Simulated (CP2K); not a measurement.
**BSiNH6O (SMILES NB(O)[SiH3]): GFN2-xTB**

Aim: the vertical electron affinity of BSiNH6O at GFN2-xTB, from 2 runs. 

Program for the calculation: CP2K 2026.2.

5 further runs of the same task are left out: 1 that didn't finish, 4 set aside as unsound or not needed.

## 1. The system as given

The species is BSiNH6O (10 atoms), meant as a singlet with charge 0. SMILES: `NB(O)[SiH3]`. Geometry: relaxed at GFN2-xTB. This is one conformer, not always the lowest.

Bond lengths: N1–B2 1.399 Å, B2–O3 1.370 Å, B2–Si4 1.973 Å, N1–H5 1.007 Å, N1–H6 1.003 Å, O3–H7 0.955 Å, Si4–H8 1.473 Å, Si4–H9 1.471 Å, Si4–H10 1.476 Å. Some angles: N1–B2–O3 114.2°, N1–B2–Si4 121.3°, O3–B2–Si4 124.5°, B2–N1–H5 121.7°, B2–N1–H6 124.8°, B2–O3–H7 116.3°, B2–Si4–H8 113.8°, B2–Si4–H9 114.7°, B2–Si4–H10 113.3°, H5–N1–H6 113.4°.

## 2. Energy and gradient at GFN2-xTB

The input, gas.inp:

```
&GLOBAL
   PROJECT_NAME gas
   RUN_TYPE ENERGY_FORCE
   PRINT_LEVEL MEDIUM
&END GLOBAL

&FORCE_EVAL
   METHOD QS
   &DFT
      ! Quickstep
      &QS
         METHOD XTB
         EPS_DEFAULT 1.0E-10
         &XTB
            GFN_TYPE TBLITE
            &TBLITE
               METHOD GFN2
            &END TBLITE
            CHECK_ATOMIC_CHARGES F
         &END XTB
      &END QS
      ! no periodic images
      &POISSON
         PERIODIC NONE
         POISSON_SOLVER ANALYTIC
      &END POISSON
      &SCF
         SCF_GUESS ATOMIC
         EPS_SCF 1.0E-07
         MAX_SCF 150
         ADDED_MOS 2
         &DIAGONALIZATION
            ALGORITHM STANDARD
         &END DIAGONALIZATION
         &MIXING
            METHOD DIRECT_P_MIXING
            ALPHA 0.4
         &END MIXING
         &SMEAR ON
            METHOD FERMI_DIRAC
            ELECTRONIC_TEMPERATURE [K] 300
         &END SMEAR
      &END SCF
      ! extra output
      &PRINT
         &MOMENTS
            PERIODIC F
            REFERENCE COM
            MAX_MOMENT 1
         &END MOMENTS
         &MO ON
            ENERGIES T
            OCCUPATION_NUMBERS T
            NDIGITS 6
            &EACH
               QS_SCF 0
            &END EACH
            ADD_LAST NUMERIC
         &END MO
         &HIRSHFELD OFF
         &END HIRSHFELD
      &END PRINT
   &END DFT
   ! structure
   &SUBSYS
      ! box in angstrom
      &CELL
         ABC 15.7 16.3 15
         PERIODIC NONE
      &END CELL
      &COORD
         N      7.135670     9.579410     6.556025
         B      7.866560     8.465180     6.981665
         O      9.169190     8.451760     6.557765
         Si     7.033810     7.050770     8.077085
         H      7.549720    10.297660     5.984875
         H      6.170750     9.748880     6.772855
         H      9.695650     7.703850     6.831545
         H      6.365120     6.002340     7.286725
         H      6.004350     7.525130     9.015125
         H      8.003180     6.309010     8.907595
      &END COORD
   &END SUBSYS
   &PRINT
      &FORCES ON
      &END FORCES
   &END PRINT
&END FORCE_EVAL
```

Run with:

```bash
$ OMP_NUM_THREADS=1 cp2k.psmp gas.inp > gas.out
```

Log:

```text
CP2K| version string:                                       CP2K version 2026.2
[...]
 GLOBAL| Method name                                                        CP2K
[...]
 GLOBAL| Run type                                                   ENERGY_FORCE
[...]
                             - Atoms:                                         10
[...]
                             - Spherical basis functions:                     27
[...]
 Number of electrons:                                                         24
[...]
  *** SCF run converged in    15 steps ***
[...]
  Fermi energy:                                                -0.23356276785588
[...]
 TB_DIPOLE| Moment [Debye]         -0.18592223       0.50366194      -0.25322871
 TB_DIPOLE| Derivative [a.u.]       0.00000000       0.00000000       0.00000000
[...]
 ENERGY| Total FORCE_EVAL ( QS ) energy [hartree]            -13.057149858532677
 FORCES| Atomic forces [hartree/bohr]
 FORCES|   Atom     x               y               z               |f|
 FORCES|      1  1.76297404E-05  2.19511581E-04 -1.18509533E-04   2.50081289E-04
 FORCES|      2 -9.17874631E-05 -3.29232886E-04  2.59259195E-06   3.41798117E-04
 FORCES|      3  3.89797910E-05  1.21310512E-04 -1.10617476E-04   1.68736156E-04
 FORCES|      4  9.53016124E-06  1.24242261E-04  4.00675548E-05   1.30890688E-04
 FORCES|      5 -8.58654943E-05  3.68445555E-05  4.54628868E-05   1.03909954E-04
 FORCES|      6  6.86209439E-05 -3.85263284E-05  6.13744570E-05   9.97994784E-05
 FORCES|      7  2.04891938E-05 -8.10840395E-05  1.00369282E-04   1.30646168E-04
 FORCES|      8  3.40501635E-05 -4.67925722E-06  1.77380807E-05   3.86774946E-05
 FORCES|      9 -5.49601577E-05  2.34409179E-06 -4.71645862E-05   7.24611060E-05
 FORCES|     10  4.33131211E-05 -5.07304900E-05  8.68674150E-06   6.72686298E-05
 FORCES| Sum    -7.79947938E-18 -5.20484805E-17 -7.20045768E-17
 FORCES| Total atomic force                                       8.91882015E-17
[...]
```

Run time: 1.2 s. Hardware: 1 thread of Intel Xeon Platinum 8259CL at 2.50GHz (Skylake/Cascade Lake), shared host; peak memory 0.19 GiB.

## 3. The doublet anion, same level

The input, job.inp:

```
&GLOBAL
  PROJECT job
  RUN_TYPE ENERGY_FORCE
  PRINT_LEVEL MEDIUM
&END GLOBAL
&FORCE_EVAL
  METHOD Quickstep
  &DFT
    CHARGE -1
    MULTIPLICITY 2
    LSD T
    &QS
      METHOD XTB
      EPS_DEFAULT 1.0E-10
      &XTB
        GFN_TYPE TBLITE
        &TBLITE
          METHOD GFN2
        &END TBLITE
        CHECK_ATOMIC_CHARGES F
      &END XTB
    &END QS
    &POISSON
      PERIODIC NONE
      POISSON_SOLVER ANALYTIC
    &END POISSON
    &SCF
      SCF_GUESS ATOMIC
      EPS_SCF 1.0E-07
      MAX_SCF 150
      ADDED_MOS 4
      &DIAGONALIZATION
        ALGORITHM STANDARD
      &END DIAGONALIZATION
      &MIXING
        METHOD DIRECT_P_MIXING
        ALPHA 0.4
      &END MIXING
      &SMEAR ON
        METHOD FERMI_DIRAC
        ELECTRONIC_TEMPERATURE [K] 300
      &END SMEAR
    &END SCF
    &PRINT
      &MOMENTS
        PERIODIC F
        REFERENCE COM
        MAX_MOMENT 1
      &END MOMENTS
      &MO ON
        ENERGIES T
        OCCUPATION_NUMBERS T
        NDIGITS 6
        &EACH
          QS_SCF 0
        &END EACH
        ADD_LAST NUMERIC
      &END MO
      &HIRSHFELD OFF
      &END HIRSHFELD
    &END PRINT
  &END DFT
  &SUBSYS
    &CELL
      ABC 15.7 16.3 15
      PERIODIC NONE
    &END CELL
    &COORD
      N      7.135670     9.579410     6.556025
      B      7.866560     8.465180     6.981665
      O      9.169190     8.451760     6.557765
      Si     7.033810     7.050770     8.077085
      H      7.549720    10.297660     5.984875
      H      6.170750     9.748880     6.772855
      H      9.695650     7.703850     6.831545
      H      6.365120     6.002340     7.286725
      H      6.004350     7.525130     9.015125
      H      8.003180     6.309010     8.907595
    &END COORD
  &END SUBSYS
  &PRINT
    &FORCES ON
    &END FORCES
  &END PRINT
&END FORCE_EVAL
```

Run with:

```bash
$ OMP_NUM_THREADS=1 cp2k.psmp job.inp > job.out
```

Log:

```text
CP2K| version string:                                       CP2K version 2026.2
[...]
 GLOBAL| Method name                                                        CP2K
[...]
 GLOBAL| Run type                                                   ENERGY_FORCE
[...]
                             - Atoms:                                         10
[...]
                             - Spherical basis functions:                     27
[...]
 Number of electrons:                                                         13
[...]
  *** SCF run converged in    16 steps ***
[...]
  Fermi energy:                                                 0.04459997095631
[...]
 TB_DIPOLE| Moment [Debye]          1.41731149       2.52678943      -2.14918912
 TB_DIPOLE| Derivative [a.u.]       0.00000000       0.00000000       0.00000000
[...]
 ENERGY| Total FORCE_EVAL ( QS ) energy [hartree]            -13.138201353717754
 FORCES| Atomic forces [hartree/bohr]
 FORCES|   Atom     x               y               z               |f|
 FORCES|      1 -2.06491941E-02  3.87368375E-02 -1.90107427E-02   4.78365982E-02
 FORCES|      2 -3.33994729E-02 -6.33378077E-02  5.44175270E-02   8.99359212E-02
 FORCES|      3  5.12844242E-02  8.43396734E-03 -2.36002961E-02   5.70806267E-02
 FORCES|      4  3.92942960E-02  5.83221276E-02 -2.06036428E-02   7.32804364E-02
 FORCES|      5 -6.19302801E-04  2.38457303E-03 -5.63699298E-04   2.52734671E-03
 FORCES|      6  7.47965465E-04 -5.15068411E-04  6.91319772E-04   1.14134606E-03
 FORCES|      7 -6.20180431E-03 -8.44007731E-04  3.56150844E-03   7.20132405E-03
 FORCES|      8 -1.86207071E-02 -2.68110746E-02 -3.09448726E-03   3.27893322E-02
 FORCES|      9 -1.75396280E-02 -2.31319893E-03  5.24006088E-03   1.84512242E-02
 FORCES|     10  5.70342347E-03 -1.40563480E-02  2.96245198E-03   1.54559400E-02
 FORCES| Sum    -7.37257477E-17 -9.19403442E-17  2.10768902E-16
 FORCES| Total atomic force                                       2.41478866E-16
[...]
```

Wall time 1.2 s (1 thread of Intel Xeon Platinum 8259CL at 2.50GHz (Skylake/Cascade Lake), shared host); peak memory 0.19 GiB.

## 4. Summary of results

At GFN2-xTB:

| quantity | value |
| --- | --- |
| singlet BSiNH6O: total energy | -13.05715 Eh |
| singlet BSiNH6O: dipole moment (from atomic charges alone) | 0.59 D |
| singlet BSiNH6O: HOMO energy | -9.78 eV |
| singlet BSiNH6O: LUMO energy | -5.46 eV |
| singlet BSiNH6O: HOMO–LUMO gap | 4.32 eV |
| singlet BSiNH6O: largest force on an atom | 0.018 eV/Å |
| doublet anion: total energy | -13.13820 Eh |
| doublet anion: HOMO energy (highest over α and β) | 1.04 eV |
| doublet anion: LUMO energy (lowest over α and β) | 1.39 eV |
| doublet anion: largest force on an atom | 4.625 eV/Å |
| vertical electron affinity (to the doublet anion) | 2.206 eV |

What this shows: A minimal valence basis can't be trusted even for the sign of an electron affinity. No empirical shift is applied, and without it xTB methods put this difference several eV too high. The dipole (singlet BSiNH6O) comes from point charges on the atoms alone, without atomic dipoles, so it is partial. The HOMO (doublet anion) lies at positive energy, 1.04 eV: the electron is unbound at this level or held by a compact basis; values depend on the basis.
